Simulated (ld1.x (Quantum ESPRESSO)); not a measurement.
**Yb: a PAW potential and its near relatives**

Aim: generate and test one potential in full, then change a few of its settings and see what happens to hardness, ghosts and transferability.

Program: ld1.x (Quantum ESPRESSO) 7.5. Reference atom: BP86, scalar-relativistic, spherical and spin-unpolarised. All values are calculated.

2 further runs of the same task are left out: 2 set aside as unsound or not needed.

## Step 1: The atom and the settings

Typed settings, in words:

```json
{
 "element": "ytterbium (Yb, Z = 70)",
 "type": "PAW",
 "frozen core": "[Kr] 4d10",
 "valence charge": "24",
 "reference configuration": "4f14 5s2 5p6 5d0 6s2 6p0",
 "partial waves": "5s (bound): rcut 2.05, rcutus 2.40 bohr; 6s (bound): rcut 2.05, rcutus 2.40 bohr; 5p (bound): rcut 1.95, rcutus 2.20 bohr; 6p (bound, empty): rcut 1.95, rcutus 2.20 bohr; 5d (bound, empty): rcut 2.20, rcutus 2.95 bohr; 5d channel at 2.6 Ry: rcut 2.20, rcutus 2.95 bohr; 4f (bound): rcut 0.85, rcutus 1.15 bohr; 4f channel at 5.15 Ry: rcut 0.85, rcutus 1.15 bohr",
 "local potential": "all-electron potential smoothed inside 3.42 bohr (lloc = -1)",
 "core correction": "Bessel-smoothed model core inside 0.90 bohr",
 "augmentation charge": "PSQ, inside the norm-conserving radii"
}
```

## Step 2: The first potential

Yb.in

```
 &input
   title='Yb', zed=70., rel=1, dft='BP', iswitch=3,
   config='[Xe] 4f14 5d0 6s2 6p0',
   nld=4, rlderiv=3.70, eminld=-6.0, emaxld=5.0, deld=0.02
 /
 &inputp
   pseudotype=3, lpaw=.true., tm=.true., lloc=-1, rcloc=3.42,
   nlcc=.true., new_core_ps=.true., rcore=0.90,
   which_augfun='PSQ', rmatch_augfun_nc=.true.,
   file_pseudopw='Yb.UPF', file_wfcaegen='ae.wfc', file_wfcncgen='nc.wfc', file_beta='beta', file_chi='chi', file_wfcusgen='us.wfc'
 /
8
5S  1  0   2.00   0.00  2.05  2.40  0.0
6S  2  0   2.00   0.00  2.05  2.40  0.0
5P  2  1   6.00   0.00  1.95  2.20  0.0
6P  3  1   0.00   0.00  1.95  2.20  0.0
5D  3  2   0.00   0.00  2.20  2.95  0.0
5D  3  2   0.00   2.60  2.20  2.95  0.0
4F  4  3  14.00   0.00  0.85  1.15  0.0
4F  4  3   0.00   5.15  0.85  1.15  0.0
 &test
   configts(1)='4f14 5s2 5p6 5d0 6s2 6p0'
 /
```

The run is started by

```bash
$ ld1.x < Yb.in > Yb.out
```

The output, Yb.out (without the banner and most projector matrices):

```text
     Program LD1 v.7.5
     --------------------------- All-electron run ----------------------------

     Yb
     scalar relativistic calculation

     atomic number is 70.00
     dft =BP   lsd =0 sic =0 latt =0  beta=0.20 tr2=1.0E-14
     Exchange-correlation= BP
                           (   1   1   1   1   0   0   0)
     mesh =1269 r(mesh) =  99.63413 a.u. xmin = -7.00 dx = 0.01250
     1 Ry =  13.60569312 eV, c = 137.03599908

     n l     nl                  e(Ry)          e(Ha)          e(eV)
     1 0     1S 1( 2.00)     -4502.0945     -2251.0473    -61254.1166
     2 0     2S 1( 2.00)      -762.7496      -381.3748    -10377.7371
     2 1     2P 1( 6.00)      -672.1933      -336.0967     -9145.6563
     3 0     3S 1( 2.00)      -171.9331       -85.9665     -2339.2686
     3 1     3P 1( 6.00)      -144.6387       -72.3194     -1967.9103
     4 0     4S 1( 2.00)       -33.8277       -16.9138      -460.2489
     4 1     4P 1( 6.00)       -24.8702       -12.4351      -338.3766
     3 2     3D 1(10.00)      -111.4199       -55.7099     -1515.9444
     5 0     5S 1( 2.00)        -4.0456        -2.0228       -55.0435
     5 1     5P 1( 6.00)        -2.0235        -1.0118       -27.5317
     4 2     4D 1(10.00)       -13.0854        -6.5427      -178.0356
     4 3     4F 1(14.00)        -0.2303        -0.1152        -3.1336
     5 2     5D 1( 0.00)        -0.0582        -0.0291        -0.7920
     6 0     6S 1( 2.00)        -0.2988        -0.1494        -4.0659
     6 1     6P 1( 0.00)        -0.0869        -0.0435        -1.1826

     final scf error:  2.0E-15 reached in  31 iterations

     Etot =  -28123.293199 Ry,  -14061.646600 Ha, -382636.896879 eV

     Ekin =   30652.183410 Ry,   15326.091705 Ha,  417044.201029 eV
     Encl =  -69229.341984 Ry,  -34614.670992 Ha, -941913.182140 eV
     Eh   =   11043.102486 Ry,    5521.551243 Ha,  150249.063556 eV
     Exc  =    -589.237112 Ry,    -294.618556 Ha,   -8016.979324 eV

     normalization and overlap integrals

     s(1S/1S) =  1.000000  <r> =   0.0197  <r2> =    0.0005  r(max) =   0.0123
     s(2S/2S) =  1.000000  <r> =   0.0833  <r2> =    0.0082  r(max) =   0.0708
     s(2P/2P) =  1.000000  <r> =   0.0741  <r2> =    0.0067  r(max) =   0.0572
     s(3S/3S) =  1.000000  <r> =   0.2167  <r2> =    0.0537  r(max) =   0.1997
     s(3P/3P) =  1.000000  <r> =   0.2162  <r2> =    0.0542  r(max) =   0.1972
     s(4S/4S) =  1.000000  <r> =   0.4878  <r2> =    0.2687  r(max) =   0.4557
     s(4P/4P) =  1.000000  <r> =   0.5182  <r2> =    0.3057  r(max) =   0.4790
     s(3D/3D) =  1.000000  <r> =   0.1961  <r2> =    0.0451  r(max) =   0.1595
     s(5S/5S) =  1.000000  <r> =   1.2080  <r2> =    1.6462  r(max) =   1.0661
     s(5P/5P) =  1.000000  <r> =   1.4515  <r2> =    2.4103  r(max) =   1.2386
     s(4D/4D) =  1.000000  <r> =   0.5600  <r2> =    0.3644  r(max) =   0.4912
     s(4F/4F) =  1.000001  <r> =   0.7915  <r2> =    0.8875  r(max) =   0.4851
     s(5D/5D) =  1.000000  <r> =   3.7787  <r2> =   18.9712  r(max) =   2.1202
     s(6S/6S) =  1.000000  <r> =   3.8975  <r2> =   17.3501  r(max) =   3.2430
     s(6P/6P) =  1.000000  <r> =   5.7022  <r2> =   37.7828  r(max) =   4.6600

     ------------------------ End of All-electron run ------------------------

     --------------------- Generating PAW atomic setup --------------------

      Generating local potential from pseudized AE potential:
      Matching radius rcloc =   3.4200

      Local pseudo, rcloc= 3.409 Estimated cut-off energy=     2.06 Ry

      Computing core charge for nlcc:

       r > 0.91 : true rho core
      Core charge pseudized with two Bessel functions
      Integrated core pseudo-charge :  17.67
      Wfc-us  5S rcutus= 2.402  Estimated cut-off energy=    10.01 Ry
      Wfc-us  6S rcutus= 2.402  Estimated cut-off energy=    20.41 Ry
      Wfc-us  5P rcutus= 2.174  Estimated cut-off energy=    17.81 Ry
      Wfc-us  6P rcutus= 2.174  Estimated cut-off energy=    32.21 Ry
      Wfc-us  5D rcutus= 2.934  Estimated cut-off energy=    13.04 Ry
      Wfc-us  5D rcutus= 2.934  Estimated cut-off energy=    12.51 Ry
      Wfc-us  4F rcutus= 1.164  Estimated cut-off energy=   117.14 Ry
      Wfc-us  4F rcutus= 1.164  Estimated cut-off energy=   100.72 Ry

     Required augmentation: PSQ   radius:    2.950000

     Q pseudized with Bessel functions
     Expected ecutrho=     884.6893 due to l1=  3   l2=  3

     Estimated PAW energy =-1015.080696 Ryd

     The PAW screened D coefficients
    -3.49741    -0.39746     0.00000     0.00000     0.00000     0.00000
     0.00000     0.00000
    -0.39746    -0.87170     0.00000     0.00000     0.00000     0.00000
     0.00000     0.00000
     0.00000     0.00000    -2.77580    -0.60298     0.00000     0.00000
     0.00000     0.00000
     0.00000     0.00000    -0.60298    -0.26517     0.00000     0.00000
     0.00000     0.00000
     0.00000     0.00000     0.00000     0.00000    -0.29109    -0.03240
     0.00000     0.00000
     0.00000     0.00000     0.00000     0.00000    -0.03240     0.34444
     0.00000     0.00000
     0.00000     0.00000     0.00000     0.00000     0.00000     0.00000
    -7.54050     0.98181
     0.00000     0.00000     0.00000     0.00000     0.00000     0.00000
     0.98181    -0.83400

     The PAW descreened D coefficients (US)
    -1.28982    -0.32414     0.00000     0.00000     0.00000     0.00000
     0.00000     0.00000
    -0.32414    -1.41756     0.00000     0.00000     0.00000     0.00000
     0.00000     0.00000
     0.00000     0.00000    -2.10707    -0.73349     0.00000     0.00000
     0.00000     0.00000
     0.00000     0.00000    -0.73349    -0.49170     0.00000     0.00000
     0.00000     0.00000
     0.00000     0.00000     0.00000     0.00000    -0.39483     0.13831
     0.00000     0.00000
     0.00000     0.00000     0.00000     0.00000     0.13831    26.58175
     0.00000     0.00000
     0.00000     0.00000     0.00000     0.00000     0.00000     0.00000
    -5.65911     2.20320
     0.00000     0.00000     0.00000     0.00000     0.00000     0.00000
     2.20320     1.26903

     ------------------- End of pseudopotential generation -------------------

     [... the all-electron block is printed once more ...]


     Computing logarithmic derivative in   3.69793
     Computing logarithmic derivative in   3.69793
     Computing the partial wave expansion
     R is outside the sphere for l=    0 j= 0.00
     R is outside the sphere for l=    0 j= 0.00
     R is outside the sphere for l=    1 j= 0.00
     R is outside the sphere for l=    1 j= 0.00
     R is outside the sphere for l=    2 j= 0.00
     R is outside the sphere for l=    2 j= 0.00
     R is outside the sphere for l=    3 j= 0.00
     R is outside the sphere for l=    3 j= 0.00

     ---------------------- Testing the pseudopotential ----------------------

     Yb
     scalar relativistic calculation

     atomic number is 70.00   valence charge is 24.00
     dft = SLA  PZ   B88  P86   lsd =0 sic =0 latt =0  beta=0.20 tr2=1.0E-14
     mesh =1269 r(mesh) =  99.63413 xmin = -7.00 dx = 0.01250

     n l     nl             e AE (Ry)        e PS (Ry)    De AE-PS (Ry)
     4 3     4F   1(14.00)       -0.23031       -0.23068        0.00036
     1 0     5S   1( 2.00)       -4.04563       -4.04592        0.00029
     2 1     5P   1( 6.00)       -2.02354       -2.02381        0.00027
     3 2     5D   1( 0.00)       -0.05821       -0.05835        0.00013
     2 0     6S   1( 2.00)       -0.29884       -0.29894        0.00010
     3 1     6P   1( 0.00)       -0.08692       -0.08700        0.00008

     eps = 2.1E-15  iter =  9

     Etot =  -28123.293199 Ry,  -14061.646600 Ha, -382636.896879 eV
     Etotps = -1015.080744 Ry,    -507.540372 Ha,  -13810.877096 eV

     Ekin =     892.570566 Ry,     446.285283 Ha,   12144.041218 eV
     Encl =   -1798.133766 Ry,    -899.066883 Ha,  -24464.856210 eV
     Ehrt =     479.719013 Ry,     239.859506 Ha,    6526.909671 eV
     Ecxc =    -589.236557 Ry,    -294.618279 Ha,   -8016.971776 eV
     (Ecc =     -59.158618 Ry,     -29.579309 Ha,    -804.893998 eV)

     ---------------------- End of pseudopotential test ----------------------
```

Wall time 1.7 s (1 thread, shared host). (Generation and the later configuration tests together.)

All-electron and pseudo partial waves u(r) = r·R(r), from the program's wave files:

| r (bohr) | 6p AE | 6p PS |
| --- | --- | --- |
| 0.148 | -0.0651 | -0.0172 |
| 0.295 | 0.0490 | -0.0639 |
| 0.443 | 0.0934 | -0.1292 |
| 0.590 | 0.0157 | -0.1964 |
| 0.738 | -0.0799 | -0.2506 |
| 0.885 | -0.1452 | -0.2796 |
| 1.033 | -0.1737 | -0.2788 |
| 1.180 | -0.1713 | -0.2501 |
| 1.328 | -0.1472 | -0.2007 |
| 1.475 | -0.1096 | -0.1407 |
| 1.623 | -0.0639 | -0.0781 |
| 1.770 | -0.0149 | -0.0194 |
| 1.918 | 0.0351 | 0.0344 |
| 2.065 | 0.0836 | 0.0836 |
| 2.213 | 0.1302 | 0.1302 |
| 2.360 | 0.1736 | 0.1736 |
| 2.508 | 0.2140 | 0.2140 |
| 2.655 | 0.2508 | 0.2508 |
| 2.802 | 0.2842 | 0.2842 |
| 2.950 | 0.3144 | 0.3144 |
| 3.098 | 0.3414 | 0.3414 |
| 3.245 | 0.3650 | 0.3650 |
| 3.393 | 0.3856 | 0.3856 |
| 3.540 | 0.4033 | 0.4033 |
| 3.688 | 0.4182 | 0.4182 |
| 3.835 | 0.4304 | 0.4304 |

## Step 3: Configuration tests

Yb.test.in

```
 &input
   title='Yb', zed=70., rel=1, dft='BP', iswitch=2,
   config='[Xe] 4f14 5d0 6s2 6p0'
 /
 &test
   file_pseudo='Yb.UPF', nconf=8,
   configts(1)='4f14 5s2 5p6 5d0 6s2 6p0',
   configts(2)='4f14 5s2 5p6 5d0 6s1 6p0',
   configts(3)='4f14 5s2 5p6 5d0 6s0 6p0',
   configts(4)='4f13 5s2 5p6 5d0 6s0 6p0',
   configts(5)='4f13 5s2 5p6 5d1 6s1 6p0',
   configts(6)='4f14 5s2 5p6 5d0.5 6s1.5 6p0',
   configts(7)='4f12 5s2 5p6 5d0 6s0 6p0',
   configts(8)='4f14 5s2 5p6 5d0 6s1 6p1'
 /
```

The run is started by

```bash
$ ld1.x < Yb.test.in > Yb.test.out
```

Yb.test.out, the pseudopotential blocks:

```text
     ---------------------- Testing the pseudopotential ----------------------

     Yb
     scalar relativistic calculation

     atomic number is 70.00   valence charge is 24.00
     dft =SLA  PZ   B88  P86   lsd =0 sic =0 latt =0  beta=0.20 tr2=1.0E-14
     mesh =1269 r(mesh) =  99.63413 xmin = -7.00 dx = 0.01250

     n l     nl             e AE (Ry)        e PS (Ry)    De AE-PS (Ry)
     4 3     4F   1(14.00)       -0.23031       -0.23068        0.00036
     1 0     5S   1( 2.00)       -4.04563       -4.04592        0.00029
     2 1     5P   1( 6.00)       -2.02354       -2.02381        0.00027
     3 2     5D   1( 0.00)       -0.05821       -0.05835        0.00013
     2 0     6S   1( 2.00)       -0.29884       -0.29894        0.00010
     3 1     6P   1( 0.00)       -0.08692       -0.08700        0.00008

     eps = 8.4E-15  iter =  9

     Etot =  -28123.293199 Ry,  -14061.646600 Ha, -382636.896877 eV
     Etotps = -1015.080746 Ry,    -507.540373 Ha,  -13810.877124 eV

     Ekin =     892.570564 Ry,     446.285282 Ha,   12144.041186 eV
     Encl =   -1798.133766 Ry,    -899.066883 Ha,  -24464.856214 eV
     Ehrt =     479.719013 Ry,     239.859507 Ha,    6526.909679 eV
     Ecxc =    -589.236557 Ry,    -294.618279 Ha,   -8016.971776 eV
     (Ecc =     -59.158618 Ry,     -29.579309 Ha,    -804.893998 eV)

     ---------------------- End of pseudopotential test ----------------------
```

7 tests gave no usable energy difference (4f14 5s2 5p6 5d0 6s1 6p0; 4f14 5s2 5p6 5d0 6s0 6p0; 4f13 5s2 5p6 5d0 6s0 6p0; 4f13 5s2 5p6 5d1 6s1 6p0; others); the test run stopped with "negative rho".

## Step 4: Logarithmic derivatives

Taken from the files of the generation run. The phase is arctan(r·u′/u) with u = r·R, unwrapped, with energies in Ry. A pole is an energy at which the radial function vanishes at the test radius. The pseudo phase is shifted by a multiple of π to meet the all-electron one at the reference energy. Levels narrower than the energy grid can be missing from the poles. n/a: a narrow level or a reset projector energy made the automatic matching unsafe. The last column is the largest difference on the grid between −1 and +1 Ry.

```tsv
channel	radius (bohr)	reference (Ry)	poles AE	poles PS	window around the reference with phases within 0.05 rad (Ry)	largest difference near zero (rad)
s	3.70	-0.30	0.62, 4.97	0.62, 4.83	the whole range	0.001
p	3.70	-0.09	-2.01, 1.50	-2.01, 1.51	below 3.1	0.001
d	3.70	-0.06	0.29, 3.20	0.30, 3.21	below 4.7	0.005
f	3.70	-0.23	2.28	2.38	n/a	n/a
```

Phases (rad) along the scan:

| E (Ry) | f AE | f PS | p AE | p PS |
| --- | --- | --- | --- | --- |
| -6.00 | 1.464 | 1.464 | 1.457 | 1.457 |
| -5.48 | 1.460 | 1.460 | 1.451 | 1.451 |
| -4.96 | 1.455 | 1.455 | 1.444 | 1.444 |
| -4.44 | 1.449 | 1.449 | 1.436 | 1.436 |
| -3.92 | 1.442 | 1.442 | 1.427 | 1.427 |
| -3.40 | 1.433 | 1.434 | 1.414 | 1.414 |
| -2.88 | 1.423 | 1.423 | 1.397 | 1.397 |
| -2.36 | 1.411 | 1.411 | 1.367 | 1.367 |
| -1.84 | 1.394 | 1.394 | -1.756 | -1.756 |
| -1.32 | 1.371 | 1.372 | -1.823 | -1.823 |
| -0.80 | 1.336 | 1.337 | -1.914 | -1.914 |
| -0.28 | 1.228 | 1.230 | -2.173 | -2.173 |
| 0.24 | -1.966 | -1.958 | -3.618 | -3.618 |
| 0.76 | -2.387 | -2.327 | -4.488 | -4.487 |
| 1.28 | -4.077 | -3.946 | -4.669 | -4.668 |
| 1.80 | -4.573 | -4.537 | -4.760 | -4.758 |
| 2.32 | -4.722 | -4.699 | -4.843 | -4.838 |
| 2.84 | -4.833 | -4.808 | -4.976 | -4.958 |
| 3.36 | -5.036 | -4.984 | -5.487 | -5.342 |
| 3.88 | -6.563 | -6.288 | -7.297 | -7.115 |
| 4.40 | -7.604 | -7.595 | -7.651 | -7.609 |
| 4.92 | -7.754 | -7.754 | -7.753 | -7.731 |

## Step 5: Plane-wave convergence, by spherical Bessel functions

This step uses the generator's waves and projectors in a separate script. Basis: spherical Bessel functions vanishing at 20 bohr, q² up to the cutoff; potential fixed at the reference.

All-electron valence levels (Ry): 5s -4.0456, 6s -0.2988, 5p -2.0235, 6p -0.0869, 5d -0.0582, 4f -0.2303. The lowest levels of each channel (Ry) by cutoff; the last column sums, over occupied levels, occupation times the distance from the level at 400 Ry. A positive value at high cutoff is not a bound level.

| cutoff (Ry) | s #1 | s #2 | p #1 | p #2 | d #1 | f #1 | Σ f·Δε (mRy) |
| --- | --- | --- | --- | --- | --- | --- | --- |
| 8 | -4.0415 | -0.2445 | -1.9354 | -0.0681 | -0.0524 | 0.0930 | 5173.2 |
| 15 | -4.0453 | -0.2944 | -2.0217 | -0.0797 | -0.0582 | 0.0930 | 4548.3 |
| 25 | -4.0456 | -0.2987 | -2.0233 | -0.0867 | -0.0583 | 0.0930 | 4529.2 |
| 40 | -4.0456 | -0.2989 | -2.0235 | -0.0869 | -0.0583 | 0.0930 | 4527.2 |
| 55 | -4.0456 | -0.2990 | -2.0236 | -0.0870 | -0.0583 | 0.0930 | 4526.3 |
| 70 | -4.0456 | -0.2990 | -2.0236 | -0.0870 | -0.0583 | -0.1010 | 1810.7 |
| 100 | -4.0456 | -0.2990 | -2.0236 | -0.0870 | -0.0583 | -0.2278 | 35.3 |
| 140 | -4.0456 | -0.2990 | -2.0236 | -0.0870 | -0.0583 | -0.2293 | 14.3 |
| 160 | -4.0456 | -0.2990 | -2.0236 | -0.0870 | -0.0583 | -0.2301 | 3.6 |
| 200 | -4.0456 | -0.2990 | -2.0236 | -0.0870 | -0.0583 | -0.2302 | 2.5 |
| 230 | -4.0456 | -0.2990 | -2.0236 | -0.0870 | -0.0583 | -0.2303 | 0.8 |
| 300 | -4.0456 | -0.2990 | -2.0236 | -0.0870 | -0.0583 | -0.2303 | 0.3 |
| 400 | -4.0456 | -0.2990 | -2.0236 | -0.0870 | -0.0583 | -0.2303 | 0.0 |

The sum stays within 10 mRy from 160 Ry and within 1 mRy from 230 Ry. The sum leaves out empty levels, which can need more. Ghost test: no level below the all-electron spectrum of its channel (s, p, d, f tested).

(Continued in part 2 of 2.)
